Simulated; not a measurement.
# Sc3PN2: what a guessed cell relaxes into

Where does this trial cell of Sc3PN2 go when cell and atoms are let free?

Computed with an electronic-structure code (DFT PBE, scalar-relativistic, plane waves, PAW, unless a step's input says otherwise).

1 further run of the same task is left out (it didn't finish).

**1. The system as given**

It takes space group Cmmm (No. 65, orthorhombic). The conventional cell has a = 4.742 Å, b = 10.195 Å, c = 3.721 Å, α = 90.00°, β = 90.00°, γ = 90.00°. Sc (site symmetry mmm) is surrounded by 2 P at 2.37 Å and 4 N at 2.47 Å. Sc (site symmetry m2m) has 3 N at 2.01 to 2.38 Å and 2 P at 2.36 Å as nearest neighbours. Around P (site symmetry mmm) lie 6 Sc at 2.36 to 2.37 Å. N (site symmetry m2m) has 5 Sc at 2.01 to 2.47 Å as nearest neighbours.

Structure file:

```
CELL_PARAMETERS angstrom
2.37099 -5.09750 0.00000
2.37099 5.09750 0.00000
0.00000 0.00000 3.72117
ATOMIC_POSITIONS crystal
Sc 0.50000 0.50000 0.00000
Sc 0.14310 0.85690 0.50000
Sc 0.85690 0.14310 0.50000
P 0.00000 0.00000 0.00000
N 0.34050 0.65950 0.50000
N 0.65950 0.34050 0.50000
```

Recipe of the guess: species swapped into a database cell of Li2PrO3 (Cmmm, No. 65), with N on the Li sites, P on the Pr sites and Sc on the O sites. Lengths come from tabulated atomic sizes and are only a guess.

**2. Probe: one point on a coarse mesh**

input.yaml

```yaml
crystal:
  lattice:
    - [2.37099008, -5.09749547, 0.0]
    - [2.37099008, 5.09749547, 0.0]
    - [0.0, 0.0, 3.7211712]
  atoms:
    - { symbol: Sc, position: [0.5, 0.5, 0.0] }
    - { symbol: Sc, position: [0.14310001, 0.85689999, 0.5] }
    - { symbol: Sc, position: [0.85689999, 0.14310001, 0.5] }
    - { symbol: P, position: [0.0, 0.0, 0.0] }
    - { symbol: "N", position: [0.3405, 0.6595, 0.5] }
    - { symbol: "N", position: [0.6595, 0.3405, 0.5] }
basis:
  ecutwfc: 420
kpoints:
  mp_grid: { grid: [4, 4, 6] }
hamiltonian:
  xc: pbe
scf:
  occupations: { method: gaussian, width: 0.1 }
  lower_state_search: "off"
output:
  forces: true
  stress: true
  eigenvalues: true
```

Started as:

```bash
dft run input.yaml --threads 1 --pin off --max-ram 2560MiB --backend cpu --events-out ev --progress --plain --runs-dir out
```

What it wrote, cut to the lines that bear on the results:

```text
[...]
SCF converged after 8 iterations
Free energy (F): -7937.447923 eV
[...]
E sigma→0 (E₀):  -7937.446331 eV
Entropy (-TS):   -0.003183 eV (-0.531 meV/atom)
Fermi energy:    9.868420 eV
[...]
--- Forces (eV/Å), atoms counted from 1 ---
  atom   1  Sc     0.00000000     0.00000000     0.00000000
  atom   2  Sc     0.00000000    -4.63791245    -0.00000000
  atom   3  Sc    -0.00000000     4.63791245     0.00000000
  atom   4  P      0.00000000     0.00000000     0.00000000
  atom   5  N      0.00000000    -1.65672970     0.00000000
  atom   6  N     -0.00000000     1.65672970    -0.00000000
[...]
--- Stress (GPa, compression-positive) ---
        5.883758      -0.000000       0.000000
       -0.000000      13.774535       0.000000
        0.000000       0.000000      15.507560
  P = ⅓ Tr σ = 11.7220 GPa (117.220 kbar)
--- Band table (eV; the first three rows and the last of 28) ---
[...]
```

It took 4.8 s on 1 thread of Intel Xeon at 2.70GHz, shared host; peak memory 0.41 GiB.

The probe gives pressure 11.7 GPa, largest force 4.64 eV/Å, gap on this mesh none (metal). A cheap, loose relaxation comes first.

**3. Spin check on a coarse mesh**

input.yaml: that of step 2 with these lines changed.

```diff
@@ -10,4 +10,4 @@
     - { symbol: P, position: [0.0, 0.0, 0.0] }
-    - { symbol: "N", position: [0.3405, 0.6595, 0.5] }
-    - { symbol: "N", position: [0.6595, 0.3405, 0.5] }
+    - { symbol: "N", position: [0.3405, 0.6595, 0.5], spin: 1.0 }
+    - { symbol: "N", position: [0.6595, 0.3405, 0.5], spin: 1.0 }
 basis:
@@ -25 +25,4 @@
   eigenvalues: true
+  populations: true
+magnetization:
+  spin_polarized: true
```

Started as:

```bash
dft run input.yaml --threads 1 --pin off --max-ram 2560MiB --backend cpu --events-out ev --progress --plain --runs-dir out
```

What it wrote, cut to the lines that bear on the results:

```text
[...]
SCF converged after 17 iterations
Magnetization: 0.0000 μB (24.0000 up, 24.0000 down)
Absolute magnetization: 0.0000 μB (∫|ρ↑−ρ↓|, with the PAW one-centre terms)
Spin contamination: 0.0000 ħ² per cell (⟨S²⟩ above its minimum at these occupations)
[...]
        0.000000       0.000000      15.507639
  P = ⅓ Tr σ = 11.7221 GPa (117.221 kbar)
--- Band table (eV; the first three rows and the last of 56) ---
[...]
--- Löwdin populations: 6 sites ---
  site symbol       q [e]    m [muB]
     0     Sc     10.1888     0.0000
     1     Sc     10.2605     0.0000
     2     Sc     10.2605     0.0000
     3      P      5.4815    -0.0000
     4      N      5.8113    -0.0000
     5      N      5.8113    -0.0000
  spilling = 0.003877 (of n_electrons = 48.000000)
```

Run time: 27 s. Hardware: 1 thread of Intel Xeon at 2.70GHz, shared host; peak memory 0.46 GiB.

Per atom:

| atom | Löwdin electrons |
| --- | --- |
| Sc1 | 10.19 |
| Sc2 | 10.26 |
| Sc3 | 10.26 |
| P4 | 5.48 |
| N5 | 5.81 |
| N6 | 5.81 |

The Löwdin counts miss 0.19 of the 48 electrons, which the atomic orbitals do not span, so they are no charges.

The same cell is solved with trial moments on N. The largest site moment that stays is 0.00 μB and the cell's total 0.00 μB. The workflow keeps spin only above 0.25 μB on a site, so the next run goes without spin.

(Continued in part 2 of 3.)
